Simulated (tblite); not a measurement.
**GFN2-xTB run of C2H2ClSi (SMILES C#C[SiH]Cl)**

Aim: the electronic atomisation energy of C2H2ClSi at GFN2-xTB, from 5 runs. 

The results are computed with tblite 0.8.0.

19 further runs of the same task are left out: 2 for a known fault of the program, 17 set aside as unsound or not needed.

**1. The molecule**

C2H2ClSi has 6 atoms, charge 0, and is taken as a doublet. As SMILES, `C#C[SiH]Cl`. Geometry: optimised at GFN2-xTB.

Bond lengths: C1–C2 1.207 Å, C2–Si3 1.827 Å, Si3–Cl4 2.031 Å, C1–H5 1.052 Å, Si3–H6 1.449 Å. Angles: C1–C2–Si3 173.2°, C2–Si3–Cl4 112.6°, C2–C1–H5 177.4°, C2–Si3–H6 114.4°, Cl4–Si3–H6 112.0°.

**2. Vibrational wavenumbers at GFN2-xTB**

Contents of molecule.xyz:

```xyz
6

C      0.731123     0.640958    -1.515128
C      0.337596     0.218009    -0.455506
Si    -0.113136    -0.582256     1.123535
Cl    -1.800851    -1.702169     0.976258
H      1.042009     1.045044    -2.435026
H     -0.154740     0.316414     2.259467
```

Contents of script.py:

```python
import json
import numpy as np
from tblite.interface import Calculator
from tblite.interface import symbols_to_numbers
from ase.data import atomic_masses

symbols = list(map(str, np.loadtxt("molecule.xyz", skiprows=2, usecols=0, dtype=str, ndmin=1)))
numbers = np.array(symbols_to_numbers(symbols))
positions = np.loadtxt("molecule.xyz", skiprows=2, usecols=(1, 2, 3), ndmin=2) / 0.52917721

calculator = Calculator("GFN2-xTB", numbers, positions, charge=0, uhf=1)
calculator.set("verbosity", 0)
calculator.set("accuracy", 0.01)
calculator.add("spin-polarization", 1.0)
res = calculator.singlepoint()
h = 0.005  # bohr
n = positions.size
H, D = np.zeros((n, n)), np.zeros((n, 3))
for a in range(n):
    g, d = [], []
    for sign in (1, -1):
        x = positions.ravel().copy()
        x[a] += sign * h
        calculator.update(x.reshape(-1, 3))
        y = calculator.singlepoint()
        g.append(y.get('gradient').ravel())
        d.append(y.get('dipole'))
    H[a], D[a] = (g[0] - g[1]) / (2 * h), (d[0] - d[1]) / (2 * h)
mass = np.repeat(atomic_masses[numbers], 3)
H = (H + H.T) / 2 / np.sqrt(np.outer(mass, mass))
# project out translations and rotations
com = positions - atomic_masses[numbers] @ positions / atomic_masses[numbers].sum()
T = [np.tile(v, len(numbers)) for v in np.eye(3)] + [np.cross(com, v).ravel() for v in np.eye(3)]
U, sv, _ = np.linalg.svd((np.array(T) * np.sqrt(mass)).T)
Q = U[:, (sv > 1e-3 * sv.max()).sum():]
w, V = np.linalg.eigh(Q.T @ H @ Q)
freq = np.sign(w) * np.sqrt(np.abs(w)) * 5140.487
inten = (((Q @ V).T / np.sqrt(mass)) @ D) ** 2
inten = inten.sum(axis=1) * 974.88
print(f"E = {res.get('energy'):.8f} Eh, max gradient {np.abs(res.get('gradient')).max():.2e} Eh/bohr")
print("mode   frequency/cm^-1   IR/(km/mol)")
for i, (v, s) in enumerate(zip(freq, inten), 1):
    print(f"{i:4d} {v:14.2f} {s:14.3f}")
zpe = freq[freq > 0].sum() / 2 / 219474.63
print(f"imaginary modes: {(freq < -10).sum()}, zero-point energy {zpe:.6f} Eh = {zpe * 2625.4996:.4f} kJ/mol")
out = {k: np.asarray(res.get(k)).tolist() for k in ("energy", "gradient", "charges", "dipole", "orbital-energies", "orbital-occupations")}
out.update(symbols=symbols, positions=(positions * 0.529177210903).tolist(), frequencies=freq.tolist(), intensities=inten.tolist(), zpe=zpe)
json.dump(out, open("results.json", "w"))
```

Launch:

```console
$ python script.py
```

Log:

```text
E = -11.49302341 Eh, max gradient 1.89e-05 Eh/bohr
mode   frequency/cm^-1   IR/(km/mol)
   1          99.12          0.705
   2         220.08          5.219
   3         265.86         17.791
   4         425.26         31.501
   5         481.89         80.655
   6         588.10        126.340
   7         624.11         34.662
   8         682.06         54.693
   9         723.75         84.071
  10        2145.64         10.488
  11        2357.58        234.355
  12        3357.26          4.478
imaginary modes: 0, zero-point energy 0.027271 Eh = 71.6007 kJ/mol
```

Wall time 0.82 s (1 thread of Intel Xeon at 2.70GHz, shared host).

**3. The C atom: a single-point energy at GFN2-xTB**

Contents of input.xyz:

```xyz
1
start geometry
C      0.000000     0.000000     0.000000
```

Contents of script.py:

```python
import json
import numpy as np
from tblite.interface import Calculator
from tblite.interface import symbols_to_numbers

symbols = list(map(str, np.loadtxt("input.xyz", skiprows=2, usecols=0, dtype=str, ndmin=1)))
numbers = np.array(symbols_to_numbers(symbols))
positions = np.loadtxt("input.xyz", skiprows=2, usecols=(1, 2, 3), ndmin=2) / 0.52917721

xtb = Calculator("GFN2-xTB", numbers, positions, charge=0, uhf=2)
xtb.set("verbosity", 0)
xtb.set("accuracy", 0.1)
xtb.add("spin-polarization", 1.0)
wfn = xtb.singlepoint()

print(f"total energy: {wfn.get('energy') * 2625.4996:.8f} kJ/mol")
eps = np.atleast_2d(wfn.get("orbital-energies")) * 27.211386
occ = np.atleast_2d(wfn.get("orbital-occupations"))
filled = occ.sum(axis=0) if eps.shape[0] == 1 else occ[0]
homo = np.nonzero(filled > 0.5)[0].max()
print(f"HOMO {eps[0, homo]:.4f} eV")
if homo + 1 < eps.shape[1]:
    print(f"LUMO {eps[0, homo + 1]:.4f} eV, gap {eps[0, homo + 1] - eps[0, homo]:.4f} eV")
mu = wfn.get("dipole") * 2.541746
print(f"|mu|: {np.linalg.norm(mu):.4f} D, components " + " ".join(f"{c:.4f}" for c in mu))
q = wfn.get("charges")
print("Charges:", " ".join(f"{s}{i + 1}={c:+.4f}" for i, (s, c) in enumerate(zip(symbols, q))))
out = {k: np.asarray(wfn.get(k)).tolist() for k in ("energy", "gradient", "charges", "dipole", "orbital-energies", "orbital-occupations")}
out.update(symbols=symbols, positions=(positions * 0.529177210903).tolist())
json.dump(out, open("results.json", "w"))
```

Run the same way, it converges to -1.83865 Eh (log not shown).

**4. The Cl atom: the energy at GFN2-xTB**

Contents of geom.xyz:

```xyz
1

Cl     0.000000     0.000000     0.000000
```

Contents of run.py:

```python
import json
import numpy as np
from ase.io import read
from tblite.ase import TBLite
from ase.units import Debye

molecule = read("geom.xyz")
start = molecule.get_positions()

molecule.calc = TBLite(
    method="GFN2-xTB",
    charge=0,
    multiplicity=2,
    accuracy=0.1,
    spin_polarization=1.0,
    verbosity=0,
)
print(f"Energy: {molecule.get_potential_energy():.6f} eV")
print(f"Dipole: {np.linalg.norm(molecule.get_dipole_moment()) / Debye:.4f} D")
print("Charges:", np.round(molecule.get_charges(), 4))
json.dump(dict(energy=molecule.get_potential_energy(), forces=molecule.get_forces().tolist(), dipole=molecule.get_dipole_moment().tolist(), charges=molecule.get_charges().tolist(),
               symbols=molecule.get_chemical_symbols(), start=start.tolist(), final=molecule.positions.tolist()), open("results.json", "w"))
```

Run the same way, it converges to -4.49055 Eh (log not shown).

**5. The H atom: a single-point energy at GFN2-xTB**

Contents of geom.xyz:

```xyz
1

H      0.000000     0.000000     0.000000
```

Contents of calc.py:

```python
"""GFN2-xTB single point"""
import json
import numpy as np
from tblite.interface import Calculator
from tblite.interface import symbols_to_numbers

symbols = list(map(str, np.loadtxt("geom.xyz", skiprows=2, usecols=0, dtype=str, ndmin=1)))
numbers = np.array(symbols_to_numbers(symbols))
positions = np.loadtxt("geom.xyz", skiprows=2, usecols=(1, 2, 3), ndmin=2) / 0.529177210903

tb = Calculator("GFN2-xTB", numbers, positions, charge=0, uhf=1)
tb.set("verbosity", 0)
tb.set("accuracy", 0.1)
tb.add("spin-polarization", 1.0)
sp = tb.singlepoint()

print(f"E(total): {sp.get('energy'):.8f} Eh")
eps = np.atleast_2d(sp.get("orbital-energies")) * 27.211386
occ = np.atleast_2d(sp.get("orbital-occupations"))
filled = occ.sum(axis=0) if eps.shape[0] == 1 else occ[0]
homo = np.nonzero(filled > 0.5)[0].max()
print(f"HOMO {eps[0, homo]:.4f} eV")
if homo + 1 < eps.shape[1]:
    print(f"LUMO {eps[0, homo + 1]:.4f} eV, gap {eps[0, homo + 1] - eps[0, homo]:.4f} eV")
mu = sp.get("dipole") * 2.541746
print(f"|mu|: {np.linalg.norm(mu):.4f} D, components " + " ".join(f"{c:.4f}" for c in mu))
q = sp.get("charges")
print("Charges:", " ".join(f"{s}{i + 1}={c:+.4f}" for i, (s, c) in enumerate(zip(symbols, q))))
out = {k: np.asarray(sp.get(k)).tolist() for k in ("energy", "gradient", "charges", "dipole", "orbital-energies", "orbital-occupations")}
out.update(symbols=symbols, positions=(positions * 0.529177210903).tolist())
json.dump(out, open("results.json", "w"))
```

Run the same way, it converges to -0.42930 Eh (log not shown).

**6. The Si atom: a single-point energy at GFN2-xTB**

Contents of job.py:

```python
"""GFN2-xTB single point with ASE"""
import json
import numpy as np
from ase import Atom, Atoms
from tblite.ase import TBLite
from ase.units import Debye

system = Atoms([
    Atom("Si", (0.000000, 0.000000, 0.000000)),
])
start = system.get_positions()

system.calc = TBLite(
    method="GFN2-xTB",
    multiplicity=3,
    accuracy=0.1,
    spin_polarization=1.0,
)
print(f"Energy: {system.get_potential_energy():.6f} eV")
print(f"Dipole: {np.linalg.norm(system.get_dipole_moment()) / Debye:.4f} D")
print("Charges:", np.round(system.get_charges(), 4))
json.dump(dict(energy=system.get_potential_energy(), forces=system.get_forces().tolist(), dipole=system.get_dipole_moment().tolist(), charges=system.get_charges().tolist(),
               symbols=system.get_chemical_symbols(), start=start.tolist(), final=system.positions.tolist()), open("results.json", "w"))
```

Run the same way, it converges to -1.59836 Eh (log not shown).

**7. Outcome**

Level: GFN2-xTB.

| quantity | value |
| --- | --- |
| molecule: total energy | -11.49302 Eh |
| molecule: dipole moment | 1.00 D |
| molecule: HOMO energy (as the program lists it) | -8.29 eV |
| molecule: LUMO energy (as the program lists it) | -6.13 eV |
| molecule: largest force on an atom | 0.001 eV/Å |
| molecule: lowest harmonic wavenumber | 99 cm⁻¹ |
| molecule: highest harmonic wavenumber | 3357 cm⁻¹ |
| molecule: zero-point energy | 71.6 kJ/mol |
| C atom: total energy | -1.83865 Eh |
| C atom: dipole moment | 0.00 D |
| C atom: HOMO energy (as the program lists it) | -14.11 eV |
| C atom: largest force on an atom | 0.000 eV/Å |
| Cl atom: total energy | -4.49055 Eh |
| Cl atom: dipole moment | 0.00 D |
| Cl atom: largest force on an atom | 0.000 eV/Å |
| H atom: total energy | -0.42930 Eh |
| H atom: dipole moment | 0.00 D |
| H atom: HOMO energy (as the program lists it) | -12.66 eV |
| H atom: largest force on an atom | 0.000 eV/Å |
| Si atom: total energy | -1.59836 Eh |
| Si atom: dipole moment | 0.00 D |
| Si atom: largest force on an atom | 0.000 eV/Å |
| electronic atomisation energy | 23.626 eV |

**Reading.** Taking the molecule apart into free atoms costs 23.63 eV (2280 kJ/mol), before zero-point energy and without spin-orbit coupling. Tight-binding and semi-empirical models aren't fitted to free atoms, so this value can be far from the true one. All 12 modes (molecule) are real, so the shape is a minimum at this level.
